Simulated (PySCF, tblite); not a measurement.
# C5H7BCl2O2: geometry, infrared bands and NMR shifts

Aim: predict the infrared bands and NMR shifts of C5H7BCl2O2 (`C/C=C(\B(Cl)Cl)C(=O)OC`).

The runs use tblite 0.8.0 and PySCF 2.14.0, with density-fitted response routines of our own; the level of theory stands in each step. All values are computed, except where a source is named. Atoms are numbered from 0 throughout.

### Step 1. The molecule as given

17 atoms, charge 0, multiplicity 1; geometry from: force field or distance geometry start.

Bonds of the start (Å): C0–C1 1.49, C1–C2 1.36, C2–B3 1.59, B3–Cl4 1.84, B3–Cl5 1.86, C2–C6 1.48, C6–O7 1.27, C6–O8 1.41, O8–C9 1.41, C0–H10 1.11, C0–H11 1.12, C0–H12 1.12, C1–H13 1.08, C9–H14 1.12, C9–H15 1.11, C9–H16 1.11.

### Step 2. Optimising the geometry with GFN2-xTB

Job settings and geometry (Å):

```
{"job": {"kind": "relax", "xc": "GFN2-xTB", "basis": "xTB"}, "charge": 0, "multiplicity": 1}
C     -2.841800     0.929900     0.034000
C     -1.364100     1.070700     0.125800
C     -0.470900     0.053800    -0.046200
B     -0.942800    -1.428200    -0.352300
Cl     0.040600    -2.514100    -1.471300
Cl    -2.321000    -2.232900     0.598200
C      0.977500     0.347100    -0.010100
O      1.400200     1.539500    -0.057600
O      1.898300    -0.710200     0.113500
C      3.295700    -0.501000     0.161100
H     -3.136600     0.432100    -0.917700
H     -3.247200     0.360700     0.903200
H     -3.319700     1.942500     0.060900
H     -0.984700     2.065800     0.324400
H      3.637400     0.003500    -0.775400
H      3.806900    -1.479400     0.263000
H      3.565300     0.132200     1.036400
```

On the command line:

```bash
$ OMP_NUM_THREADS=1 python probes_run.py task.json out
```

This one command runs all jobs of the session in turn.

What it wrote:

```text
step      E/eV     max force
  0    -891.47720    4.296
  1    -891.78433    4.261
  2    -891.99520    1.169
  3    -892.08937    0.842
  4    -892.14028    0.686
  5    -892.16150    0.485
  6    -892.19341    0.461
  7    -892.20637    0.420
  8    -892.22528    0.461
  9    -892.23502    0.320
 10    -892.24187    0.217
 11    -892.24502    0.121
 12    -892.24742    0.115
 13    -892.24964    0.184
 14    -892.25187    0.174
 15    -892.25365    0.091
 16    -892.25500    0.080
 17    -892.25607    0.116
 18    -892.25695    0.105
 19    -892.25758    0.072
 20    -892.25806    0.076
 21    -892.25854    0.071
 22    -892.25907    0.073
 23    -892.25954    0.050
 24    -892.25985    0.036
 25    -892.26005    0.039
 26    -892.26025    0.036
 27    -892.26052    0.042
 28    -892.26085    0.045
 29    -892.26117    0.045
 30    -892.26145    0.044
 31    -892.26171    0.040
 32    -892.26198    0.041
 33    -892.26227    0.041
 34    -892.26255    0.044
 35    -892.26279    0.040
 36    -892.26305    0.048
 37    -892.26337    0.051
 38    -892.26374    0.063
 39    -892.26410    0.061
 40    -892.26441    0.043
 41    -892.26473    0.054
 42    -892.26517    0.070
 43    -892.26584    0.084
 44    -892.26666    0.088
 45    -892.26746    0.086
 46    -892.26844    0.094
 47    -892.26937    0.086
 48    -892.27046    0.120
 49    -892.27149    0.072
 50    -892.27243    0.075
 51    -892.27391    0.082
 52    -892.27560    0.101
 53    -892.27706    0.090
 54    -892.27750    0.122
 55    -892.27847    0.064
 56    -892.27898    0.049
 57    -892.28003    0.041
 58    -892.28029    0.046
 59    -892.28068    0.047
 60    -892.28104    0.043
 61    -892.28154    0.051
 62    -892.28203    0.047
 63    -892.28250    0.054
 64    -892.28297    0.054
 65    -892.28345    0.095
 66    -892.28398    0.159
 67    -892.28500    0.123
 68    -892.28668    0.114
 69    -892.28748    0.062
 70    -892.28854    0.067
 71    -892.28958    0.057
 72    -892.29012    0.039
 73    -892.29048    0.032
 74    -892.29063    0.041
 75    -892.29075    0.052
 76    -892.29090    0.022
 77    -892.29111    0.018
 78    -892.29120    0.022
 79    -892.29130    0.021
 80    -892.29139    0.022
 81    -892.29154    0.026
 82    -892.29178    0.034
 83    -892.29207    0.039
 84    -892.29237    0.043
 85    -892.29263    0.036
 86    -892.29288    0.035
 87    -892.29311    0.022
 88    -892.29323    0.021
 89    -892.29329    0.017
 90    -892.29335    0.016
 91    -892.29343    0.023
 92    -892.29355    0.030
 93    -892.29370    0.031
 94    -892.29383    0.022
 95    -892.29394    0.022
 96    -892.29408    0.025
 97    -892.29430    0.040
 98    -892.29461    0.047
 99    -892.29494    0.043
100    -892.29519    0.036
101    -892.29539    0.032
102    -892.29558    0.030
103    -892.29574    0.027
104    -892.29584    0.029
105    -892.29593    0.017
106    -892.29600    0.022
107    -892.29606    0.026
108    -892.29618    0.034
109    -892.29631    0.036
110    -892.29643    0.036
111    -892.29654    0.024
112    -892.29664    0.015
113    -892.29670    0.013
114    -892.29674    0.014
115    -892.29677    0.012
116    -892.29679    0.013
117    -892.29680    0.013
118    -892.29683    0.015
119    -892.29689    0.024
120    -892.29700    0.034
121    -892.29713    0.040
122    -892.29723    0.030
123    -892.29728    0.016
124    -892.29730    0.011
125    -892.29731    0.009
```

Along the way: (not every step is listed)

```tsv
step	energy from step 0 (eV)	largest force (eV/Å)
0	0.0000	4.2962
1	-0.3071	4.2605
2	-0.5180	1.1691
3	-0.6122	0.8420
4	-0.6631	0.6860
5	-0.6843	0.4847
6	-0.7162	0.4612
7	-0.7292	0.4203
8	-0.7481	0.4610
19	-0.7804	0.0717
30	-0.7842	0.0438
41	-0.7875	0.0540
52	-0.7984	0.1006
63	-0.8053	0.0539
74	-0.8134	0.0414
85	-0.8154	0.0361
96	-0.8169	0.0249
107	-0.8189	0.0260
118	-0.8196	0.0151
120	-0.8198	0.0341
121	-0.8199	0.0402
122	-0.8200	0.0301
123	-0.8201	0.0162
124	-0.8201	0.0106
125	-0.8201	0.0086
```

Close pairs (by a distance rule), those that changed most:

```tsv
bond	before (Å)	after (Å)	change (Å)
B3–Cl5	1.858	1.721	-0.137
B3–Cl4	1.843	1.715	-0.128
C6–O8	1.407	1.339	-0.069
C6–O7	1.266	1.205	-0.061
C0–H12	1.120	1.090	-0.030
C0–H10	1.114	1.085	-0.029
C0–H11	1.115	1.090	-0.026
C9–H14	1.117	1.092	-0.026
```

The next job starts from the end point, and lists it.

### Step 3. Vibrational analysis with GFN2-xTB

Job settings and geometry (Å):

```
{"job": {"kind": "ir", "xc": "GFN2-xTB", "basis": "xTB"}, "charge": 0, "multiplicity": 1}
C     -2.799780     0.949706     0.093893
C     -1.322302     1.000223     0.157486
C     -0.460699    -0.003378    -0.079480
B     -0.813099    -1.479918    -0.467125
Cl    -0.071782    -2.225885    -1.822003
Cl    -1.950814    -2.395281     0.443675
C      0.983643     0.362391     0.032765
O      1.407847     1.487539     0.104339
O      1.762570    -0.725527     0.076443
C      3.160611    -0.490525     0.180697
H     -3.168934    -0.037282    -0.165354
H     -3.212121     1.247157     1.057729
H     -3.153436     1.672650    -0.640968
H     -0.894319     1.967646     0.400313
H      3.526884     0.003611    -0.721287
H      3.624793    -1.466324     0.296599
H      3.373940     0.145226     1.042367
```

What it wrote:

```text
mode    cm-1     km/mol
  1      22.8      1.16
  2      40.0      3.68
  3      59.5      0.78
  4      91.4      0.98
  5     106.0      0.69
  6     125.2      0.81
  7     159.1      3.26
  8     176.4      3.54
  9     214.8      0.25
 10     230.9      2.55
 11     286.4     12.27
 12     355.8      3.07
 13     386.6      4.50
 14     393.5      2.47
 15     469.5      0.05
 16     541.6     10.33
 17     687.4     20.36
 18     714.4     31.79
 19     773.7    137.50
 20     862.3     38.79
 21     867.8     12.61
 22     974.5     62.37
 23    1011.1     27.79
 24    1023.6     28.33
 25    1082.6     39.31
 26    1121.9      2.40
 27    1148.7      1.04
 28    1165.1    177.91
 29    1185.9    262.18
 30    1305.5      9.95
 31    1384.9      8.21
 32    1387.3     30.33
 33    1439.8      7.33
 34    1451.9      6.74
 35    1458.0     27.54
 36    1460.5      4.24
 37    1639.6    168.98
 38    1751.4    455.32
 39    2978.2     11.38
 40    2989.1     15.14
 41    3001.3      5.73
 42    3017.5      5.97
 43    3030.1      2.96
 44    3045.9      6.00
 45    3074.1     21.75
```

Hardware: 1 thread of Arm Neoverse N1, shared host.

The strongest bands and the atoms that carry them (share of the mass-weighted mode):

```tsv
cm⁻¹	km/mol	atoms
774	137.5	B3 64 %, C6 13 %
862	38.8	B3 38 %, O7 12 %, O8 11 %
974	62.4	C9 21 %, O8 14 %, C6 14 %, C0 12 %
1083	39.3	O8 31 %, C2 25 %, C9 19 %
1165	177.9	C2 21 %, C6 15 %, H10 14 %, C1 13 %
1186	262.2	C6 45 %, O8 22 %
1640	169.0	C1 51 %, C2 42 %
1751	455.3	C6 62 %, O7 36 %
```

### Step 4. Nuclear shieldings: PBE0/pcSseg-1

Settings changed since step 3:

```diff
@@ -1,2 +1,2 @@
-{"job": {"kind": "ir", "xc": "GFN2-xTB", "basis": "xTB"}, "charge": 0, "multiplicity": 1}
+{"job": {"kind": "nmr", "xc": "PBE0", "basis": "pcSseg-1"}, "charge": 0, "multiplicity": 1}
 C     -2.799780     0.949706     0.093893
```

Level: GIAO PBE0/pcSseg-1 NMR shielding, non-relativistic, gas phase.

What it wrote:

```text
coarse grid: 16280 points
cycle   1  E = -1289.4891295830  dE =  1.605e+00  |g| = 8.957e-01  |ddm| = 3.823e+00
cycle   2  E = -1289.1322485603  dE =  3.569e-01  |g| = 1.641e+00  |ddm| = 2.141e+00
cycle   3  E = -1289.6278476602  dE = -4.956e-01  |g| = 2.962e-01  |ddm| = 1.649e+00
cycle   4  E = -1289.6439122164  dE = -1.606e-02  |g| = 9.593e-02  |ddm| = 2.792e-01
cycle   5  E = -1289.6453283775  dE = -1.416e-03  |g| = 3.031e-02  |ddm| = 7.262e-02
cycle   6  E = -1289.6455235342  dE = -1.952e-04  |g| = 6.185e-03  |ddm| = 3.060e-02
cycle   7  E = -1289.6455318040  dE = -8.270e-06  |g| = 2.510e-03  |ddm| = 7.955e-03
final grid: 150760 points
cycle   8  E = -1289.7212784413  dE = -3.069e-05  |g| = 1.461e-02  |ddm| = 3.643e-02
cycle   9  E = -1289.7212175713  dE =  6.087e-05  |g| = 2.277e-02  |ddm| = 2.966e-02
cycle  10  E = -1289.7213192398  dE = -1.017e-04  |g| = 2.543e-03  |ddm| = 1.968e-02
cycle  11  E = -1289.7213203352  dE = -1.095e-06  |g| = 7.396e-04  |ddm| = 2.017e-03
cycle  12  E = -1289.7213204207  dE = -8.552e-08  |g| = 2.278e-04  |ddm| = 6.481e-04
cycle  13  E = -1289.7213204314  dE = -1.068e-08  |g| = 5.690e-05  |ddm| = 2.143e-04
cycle  14  E = -1289.7213204321  dE = -6.330e-10  |g| = 2.499e-05  |ddm| = 6.222e-05
converged SCF energy = -1289.7213204321

GIAO shielding tensors (ppm)
atom      isotropic    diamagn.    paramagn.     s11        s22        s33       span
  0 C      165.187     248.371     -83.184    147.081    168.576    179.905     32.824
  1 C       17.834     254.673    -236.839   -104.526     -5.061    163.088    267.613
  2 C       46.070     262.391    -216.322    -49.651     58.251    129.610    179.261
  3 B       43.922     191.021    -147.099     11.638     26.201     93.925     82.287
  4 Cl     653.683    1148.352    -494.669    370.241    692.468    898.342    528.101
  5 Cl     656.101    1148.008    -491.906    385.910    694.273    888.121    502.211
  6 C       12.795     252.238    -239.443    -83.365     51.728     70.021    153.386
  7 O      -71.327     404.842    -476.169   -326.088   -209.506    321.614    647.702
  8 O      139.085     403.030    -263.944    -24.101    217.054    224.303    248.404
  9 C      132.965     241.803    -108.838    103.422    116.771    178.701     75.279
 10 H       29.181      29.975      -0.794     23.519     29.880     34.143     10.623
 11 H       29.596      27.465       2.131     26.333     26.682     35.772      9.439
 12 H       29.683      27.224       2.459     26.003     26.988     36.057     10.054
 13 H       23.713      33.855     -10.142     20.417     22.279     28.442      8.025
 14 H       27.795      27.826      -0.030     23.966     25.367     34.052     10.086
 15 H       27.954      27.508       0.446     23.851     26.570     33.441      9.590
 16 H       27.548      28.049      -0.501     23.614     25.386     33.644     10.030
```

It took 1.7 min on 1 thread of Arm Neoverse N1, shared host; peak memory 0.98 GiB.

The references, computed at this level on geometries of the same kind, shield at (ppm): ¹H TMS 31.72, ¹³C TMS 186.9, ¹⁷O H2O 336.1, ¹¹B BF3·OEt2 100.1, ³⁵Cl HCl 950. Their shielding less the atom's gives the shift. The references are single molecules in the gas phase, so shifts against H2O, NH3, PH3, H3PO4 or CFCl3 are not on the usual liquid scales and can be off by tens of ppm. Atoms listed in one row are averaged.

```tsv
atoms	environment	σ (ppm)	δ (ppm)	δ scaled to CDCl3
C6	ester carbonyl carbon	12.8	174.1	168.0
C1	β carbon of a C=C–C=O unit	17.8	169.1	163.1
C2	α carbon of a C=C–C=O unit	46.1	140.9	135.6
C9	methyl carbon bonded to O	133.0	54.0	50.8
C0	allylic methyl carbon	165.2	21.7	19.3
H13	hydrogen on a β carbon of a C=C–C=O unit	23.71	8.00	7.65
H14, H15, H16	hydrogen on a methyl carbon bonded to O	27.77	3.95	3.83
H10, H11, H12	hydrogen on an allylic methyl carbon	29.49	2.23	2.21
B3	boron bonded to C, 2 Cl	43.9	56.1	–
Cl4, Cl5	chlorine bonded to B	655	295	–
O7	ester carbonyl oxygen	-71.3	407.4	–
O8	ester alkoxy oxygen	139.1	197.0	–
```

The scaled column applies a straight-line fit of computed shieldings to shifts measured in CDCl3, with any fitted terms for Cl, Br or S neighbours (root-mean-square error 0.16 ppm for H, 1.9 ppm for C).

Charges from the same density, by scheme (e):

```tsv
atoms	Mulliken	IAO	Hirshfeld	ESP fit
C0	-0.20	-0.43	-0.11	-0.40
C1	-0.11	-0.04	0.01	0.20
C2	-0.47	-0.22	-0.12	-0.41
B3	0.55	0.13	0.15	0.20
Cl4, Cl5	-0.16	-0.03	-0.05	-0.10
C6	0.57	0.52	0.20	0.66
O7	-0.42	-0.47	-0.25	-0.53
O8	-0.49	-0.33	-0.10	-0.17
C9	-0.02	-0.21	-0.03	-0.34
```

Mayer bond orders: C0–C1 1.09, C1–C2 1.81, C2–B3 0.92, B3–Cl4 1.19, B3–Cl5 1.16, C2–C6 1.00, C6–O7 1.94, C6–O8 1.08, O8–C9 0.87.

The fields below are evaluated on a grid from the run's orbitals.

Frontier orbitals at PBE0/pcSseg-1, with the share of their density that lies nearest to each atom:

```tsv
orbital	energy (eV)	lies on
HOMO	-7.87	O7 29 %; C2 28 %; C1 19 %
LUMO	-1.89	B3 31 %; C1 24 %; C2 10 %
```

ELF in a plane through or near 10 of the atoms.

Ten even steps from ' ' (0.00) to '@' (1.00):
```
                                                        
                                                        
                                                        
                                                        
                  ..::----..    ++==                    
                  ++##%%%%++  ==@@@@++                  
                  ##%%##%%**  **@@@@++                  
            --==  --######--  ++@@@@++::====..          
          ::****--  ----..++::++::==%%----**::          
        ..--::--==**##++==@@--==##++%%..  ++..          
      ..++##**::##====##++##..==**::--%%@@%%::          
      ==@@@@@@==--%%%%**  ++@@@@++    @@@@@@##          
      ..%%@@##    ****..  --::..--::  ::##%%==          
          ::..          ==++..::****==                  
                      --++**====##****--                
                    --++++--....==****==..              
                    ..--==::    --++++::                
                      ....        ::::                  
                                                        
                                                        
```
The map spans 12.9 Å across and 10.3 Å up, centred on the molecule. Atoms in the plane (x, y in Å): C0 (2.9, 0.4), C1 (1.5, 0.7), C2 (0.5, -0.1), B3 (0.5, -1.7), C6 (-0.9, 0.5), O7 (-1.1, 1.7), O8 (-1.9, -0.3), C9 (-3.2, 0.2), H10 (3.1, -0.7), H13 (1.3, 1.8).

log10 of the density (e/Å³) in the same plane.

Values, 10 rows by 14 columns:
```
-4.0 -4.0 -4.0 -4.0 -4.0 -4.0 -4.0 -4.0 -4.0 -4.0 -4.0 -4.0 -4.0 -4.0
-4.0 -4.0 -4.0 -4.0 -4.0 -4.0 -4.0 -4.0 -4.0 -4.0 -4.0 -4.0 -4.0 -4.0
-4.0 -4.0 -4.0 -3.5 -2.7 -1.5 -1.4 -2.1 -1.8 -2.3 -3.1 -3.6 -4.0 -4.0
-4.0 -4.0 -2.7 -1.8 -1.5  0.1  0.3 -1.0  0.1 -0.9 -1.5 -2.0 -3.1 -4.0
-4.0 -3.1 -1.6 -0.1 -0.4 -0.2  0.3 -0.3  1.3  0.2  0.3 -0.9 -2.4 -4.0
-4.0 -2.7 -1.1  0.2  0.1  0.8 -0.1  0.9 -0.1 -0.4  0.2 -1.1 -2.6 -4.0
-4.0 -3.1 -1.7 -1.1 -1.3 -0.7 -0.9  0.2 -0.4 -1.2 -0.9 -1.9 -3.3 -4.0
-4.0 -4.0 -3.4 -3.0 -2.8 -1.6 -0.6 -0.3 -0.3 -0.7 -1.9 -3.2 -4.0 -4.0
-4.0 -4.0 -4.0 -4.0 -3.5 -2.0 -1.3 -1.3 -1.2 -1.4 -2.3 -4.0 -4.0 -4.0
-4.0 -4.0 -4.0 -4.0 -4.0 -3.3 -2.6 -2.5 -2.5 -2.7 -3.6 -4.0 -4.0 -4.0
```
The map spans 12.9 Å across and 10.3 Å up, centred on the molecule. Atoms in the plane (x, y in Å): C0 (2.9, 0.4), C1 (1.5, 0.7), C2 (0.5, -0.1), B3 (0.5, -1.7), C6 (-0.9, 0.5), O7 (-1.1, 1.7), O8 (-1.9, -0.3), C9 (-3.2, 0.2), H10 (3.1, -0.7), H13 (1.3, 1.8).

On the surface of density 0.002 e/bohr³ the electrostatic potential runs from -1.54 V near O7 to 1.00 V near B3.

### Step 5. Outcome

| quantity | value |
| --- | --- |
| strongest single infrared mode (GFN2-xTB) | 1751 cm⁻¹, 455 km/mol |
| zero-point energy (GFN2-xTB) | 72.5 kcal/mol |
| ¹³C shifts against TMS (PBE0/pcSseg-1) | 174.1, 169.1, 140.9, 54.0, 21.7 ppm |
| ¹H shifts against TMS (PBE0/pcSseg-1, means over atoms taken as alike) | 8.00, 3.95, 2.23 ppm |
| ¹¹B shifts against BF3·OEt2 (PBE0/pcSseg-1) | 56.1 ppm |
| ³⁵Cl shifts against HCl (PBE0/pcSseg-1, means over atoms taken as alike) | 295 ppm |
| ¹⁷O shifts against H2O (PBE0/pcSseg-1) | 407.4, 197.0 ppm |
| surface potential, least and greatest | -1.54 V and 1.00 V |

The optimisation took 125 steps and gained 0.820 eV; among the close pairs (by a distance rule), B3–Cl5 changed most, from 1.858 to 1.721 Å. No mode is imaginary among the 45: a minimum at this level. The strongest single mode, at 1751 cm⁻¹, moves mainly C6 and O7. GFN2-xTB is a fitted tight-binding method: band positions and strengths are rough. Its intensities can rank the bands wrongly. C6 (ester carbonyl carbon) lies farthest downfield among carbon, at 174.1 ppm; it is a carbonyl in resonance with an O or N lone pair, the region of acids, esters and amides. At PBE0/pcSseg-1: The largest span, 648 ppm, is at O7, where the paramagnetic term is -476 ppm. By nearest atom (PBE0/pcSseg-1), the HOMO sits on O7 29 %; C2 28 % and the LUMO on B3 31 %; C1 24 %.
